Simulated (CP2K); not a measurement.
**CH5NSSi (SMILES N[SiH2]C=S): GFN2-xTB**

Aim: the vertical electron affinity of CH5NSSi at GFN2-xTB, from 2 runs. 

Program for the calculation: CP2K 2026.2.

1 further run of the same task is left out (it didn't finish).

### Step 1. The molecule

CH5NSSi has 9 atoms, charge 0, and is taken as a singlet. SMILES: `N[SiH2]C=S`. The shape is that of a GFN2-xTB optimisation. This is one conformer, not always the lowest.

Bond lengths: N1–Si2 1.708 Å, Si2–C3 1.896 Å, C3–S4 1.619 Å, N1–H5 1.009 Å, N1–H6 1.005 Å, Si2–H7 1.470 Å, Si2–H8 1.463 Å, C3–H9 1.087 Å. Some angles: N1–Si2–C3 104.1°, Si2–C3–S4 124.6°, N1–Si2–H7 117.3°, N1–Si2–H8 109.4°, C3–Si2–H7 105.6°, C3–Si2–H8 108.5°, Si2–N1–H5 119.1°, Si2–N1–H6 122.4°, Si2–C3–H9 118.6°, S4–C3–H9 116.9°.

### Step 2. Energy and forces at GFN2-xTB

The input, molecule.inp:

```
&FORCE_EVAL
  METHOD Quickstep
  &DFT
    # Quickstep
    &QS
      METHOD XTB
      EPS_DEFAULT 1.0E-10
      &XTB
        GFN_TYPE TBLITE
        &TBLITE
          METHOD GFN2
        &END TBLITE
        CHECK_ATOMIC_CHARGES F
      &END XTB
    &END QS
    # isolated system
    &POISSON
      PERIODIC NONE
      POISSON_SOLVER ANALYTIC
    &END POISSON
    # SCF settings
    &SCF
      SCF_GUESS ATOMIC
      EPS_SCF 1.0E-06
      MAX_SCF 150
      ADDED_MOS 8
      &DIAGONALIZATION
        ALGORITHM STANDARD
      &END DIAGONALIZATION
      &MIXING
        METHOD DIRECT_P_MIXING
        ALPHA 0.4
      &END MIXING
      &SMEAR ON
        METHOD FERMI_DIRAC
        ELECTRONIC_TEMPERATURE [K] 300
      &END SMEAR
    &END SCF
    # extra output
    &PRINT
      &MOMENTS
        PERIODIC F
        REFERENCE COM
        MAX_MOMENT 1
      &END MOMENTS
      &MO ON
        ENERGIES T
        OCCUPATION_NUMBERS T
        NDIGITS 6
        &EACH
          QS_SCF 0
        &END EACH
        ADD_LAST NUMERIC
      &END MO
      &HIRSHFELD OFF
      &END HIRSHFELD
    &END PRINT
  &END DFT
  &SUBSYS
    # vacuum box
    &CELL
      ABC 13.2 12.7 14.1
      PERIODIC NONE
    &END CELL
    &COORD
      N     -0.881970     0.515560    -1.040820
      Si     0.642990     0.253530    -0.317220
      C      0.234090    -0.575340     1.338010
      S     -1.222760    -1.156070     1.738930
      H     -1.666380    -0.048070    -0.750330
      H     -0.980750     0.822210    -1.992700
      H      1.565810    -0.663600    -1.002410
      H      1.280970     1.541500    -0.045720
      H      1.028010    -0.689720     2.072260
    &END COORD
    &TOPOLOGY
      &CENTER_COORDINATES
      &END CENTER_COORDINATES
    &END TOPOLOGY
  &END SUBSYS
  # extra output
  &PRINT
    &FORCES ON
    &END FORCES
  &END PRINT
&END FORCE_EVAL

&GLOBAL
  PROJECT molecule
  RUN_TYPE ENERGY_FORCE
  PRINT_LEVEL MEDIUM
&END GLOBAL
```

Run with:

```sh
$ OMP_NUM_THREADS=1 cp2k.psmp -i molecule.inp > molecule.out 2>&1
```

Log:

```text
CP2K| version string:                                       CP2K version 2026.2
[...]
 GLOBAL| Method name                                                        CP2K
[...]
 GLOBAL| Run type                                                   ENERGY_FORCE
[...]
                             - Atoms:                                          9
[...]
                             - Spherical basis functions:                     31
[...]
 Number of electrons:                                                         24
[...]
  *** SCF run converged in    21 steps ***
[...]
  Fermi energy:                                                -0.32805409459450
[...]
 TB_DIPOLE| Moment [Debye]          1.14864386       1.17987556      -2.51627772
 TB_DIPOLE| Derivative [a.u.]       0.00000000       0.00000000       0.00000000
[...]
 ENERGY| Total FORCE_EVAL ( QS ) energy [hartree]            -12.552644816314594
 FORCES| Atomic forces [hartree/bohr]
 FORCES|   Atom     x               y               z               |f|
 FORCES|      1 -1.04527527E-04  4.03790110E-05 -2.60821690E-05   1.15051067E-04
 FORCES|      2  8.23912223E-05 -8.99694565E-05  4.53967272E-05   1.30167890E-04
 FORCES|      3  3.49241102E-04  1.41149035E-05  1.68969548E-04   3.88225818E-04
 FORCES|      4 -8.52386038E-05 -4.95132206E-05  1.65371739E-05   9.99532727E-05
 FORCES|      5  1.02464582E-07 -8.65891475E-06  4.47902062E-05   4.56196216E-05
 FORCES|      6  4.32645841E-05  3.15790952E-06 -3.83445940E-05   5.78973619E-05
 FORCES|      7 -2.48435406E-05  3.43037064E-05 -2.71847575E-05   5.03284892E-05
 FORCES|      8 -2.27771870E-06 -7.95694777E-06  1.13601438E-05   1.40553864E-05
 FORCES|      9 -2.58111982E-04  6.41430091E-05 -1.95442279E-04   3.30051216E-04
 FORCES| Sum    -3.52365706E-18 -3.38000027E-17 -2.25893523E-16
 FORCES| Total atomic force                                       2.28435417E-16
[...]
```

Wall time 0.51 s (1 thread of Arm Neoverse N1, shared host); peak memory 0.14 GiB.

### Step 3. The doublet anion

molecule.inp, as its differences from that of step 2:

```diff
@@ -1 +1,6 @@
+&GLOBAL
+  PROJECT molecule
+  RUN_TYPE ENERGY_FORCE
+  PRINT_LEVEL MEDIUM
+&END GLOBAL
 &FORCE_EVAL
@@ -3,3 +8,5 @@
   &DFT
-    # Quickstep
+    CHARGE -1
+    MULTIPLICITY 2
+    UKS T
     &QS
@@ -15,3 +22,3 @@
     &END QS
-    # isolated system
+    ! no periodic images
     &POISSON
@@ -20,3 +27,2 @@
     &END POISSON
-    # SCF settings
     &SCF
@@ -25,3 +31,3 @@
       MAX_SCF 150
-      ADDED_MOS 8
+      ADDED_MOS 2
       &DIAGONALIZATION
@@ -38,3 +44,2 @@
     &END SCF
-    # extra output
     &PRINT
@@ -59,3 +64,3 @@
   &SUBSYS
-    # vacuum box
+    ! vacuum box
     &CELL
@@ -80,3 +85,3 @@
   &END SUBSYS
-  # extra output
+  ! extra output
   &PRINT
@@ -86,7 +91 @@
 &END FORCE_EVAL
-
-&GLOBAL
-  PROJECT molecule
-  RUN_TYPE ENERGY_FORCE
-  PRINT_LEVEL MEDIUM
-&END GLOBAL
```

Run with:

```sh
$ OMP_NUM_THREADS=1 cp2k.psmp -i molecule.inp -o molecule.out
```

Log:

```text
CP2K| version string:                                       CP2K version 2026.2
[...]
 GLOBAL| Method name                                                        CP2K
[...]
 GLOBAL| Run type                                                   ENERGY_FORCE
[...]
                             - Atoms:                                          9
[...]
                             - Spherical basis functions:                     31
[...]
 Number of electrons:                                                         13
[...]
  *** SCF run converged in    20 steps ***
[...]
  Fermi energy:                                                -0.06375754089268
[...]
 TB_DIPOLE| Moment [Debye]          1.12351632       2.03685728      -4.03707688
 TB_DIPOLE| Derivative [a.u.]       0.00000000       0.00000000       0.00000000
[...]
 ENERGY| Total FORCE_EVAL ( QS ) energy [hartree]            -12.742762795627916
 FORCES| Atomic forces [hartree/bohr]
 FORCES|   Atom     x               y               z               |f|
 FORCES|      1 -6.39024678E-03  6.88585154E-03 -7.98157826E-03   1.23270352E-02
 FORCES|      2 -7.36216783E-03 -2.19603427E-02  4.41507670E-02   4.98572803E-02
 FORCES|      3  5.37911750E-02  3.18202171E-02 -3.57095320E-02   7.19804654E-02
 FORCES|      4 -5.74165796E-02 -2.35786226E-02  1.58964820E-02   6.40727180E-02
 FORCES|      5  4.28654584E-03 -8.68493337E-04  2.53009208E-03   5.05273410E-03
 FORCES|      6 -2.01430460E-04 -1.26660294E-03 -2.60014388E-03   2.89924222E-03
 FORCES|      7  4.88631758E-03  1.78199064E-03 -1.12591525E-02   1.24024234E-02
 FORCES|      8  4.42623819E-03  7.03076067E-03 -6.79556089E-03   1.07332580E-02
 FORCES|      9  3.98014800E-03  1.55241674E-04  1.76862642E-03   4.35817823E-03
 FORCES| Sum     2.08166817E-17 -6.01732206E-18 -1.79977561E-16
 FORCES| Total atomic force                                       1.81277314E-16
[...]
```

Wall time 0.55 s (1 thread of Arm Neoverse N1, shared host); peak memory 0.14 GiB.

### Step 4. What came out

Level: GFN2-xTB.

| quantity | value |
| --- | --- |
| singlet CH5NSSi: total energy | -12.55264 Eh |
| singlet CH5NSSi: dipole moment (from atomic charges alone) | 3.01 D |
| singlet CH5NSSi: HOMO energy | -9.45 eV |
| singlet CH5NSSi: LUMO energy | -8.40 eV |
| singlet CH5NSSi: HOMO–LUMO gap | 1.05 eV |
| singlet CH5NSSi: largest force on an atom | 0.020 eV/Å |
| doublet anion: total energy | -12.74276 Eh |
| doublet anion: HOMO energy (highest over α and β) | -1.96 eV |
| doublet anion: LUMO energy (lowest over α and β) | -1.51 eV |
| doublet anion: largest force on an atom | 3.701 eV/Å |
| vertical electron affinity (to the doublet anion) | 5.173 eV |

In words: At fixed nuclei the extra electron is bound by 5.17 eV (119 kcal/mol). A minimal valence basis can't be trusted even for the sign of an electron affinity. No empirical shift is applied, and without it xTB methods put this difference several eV too high. The dipole (singlet CH5NSSi) comes from point charges on the atoms alone, without atomic dipoles, so it is partial.
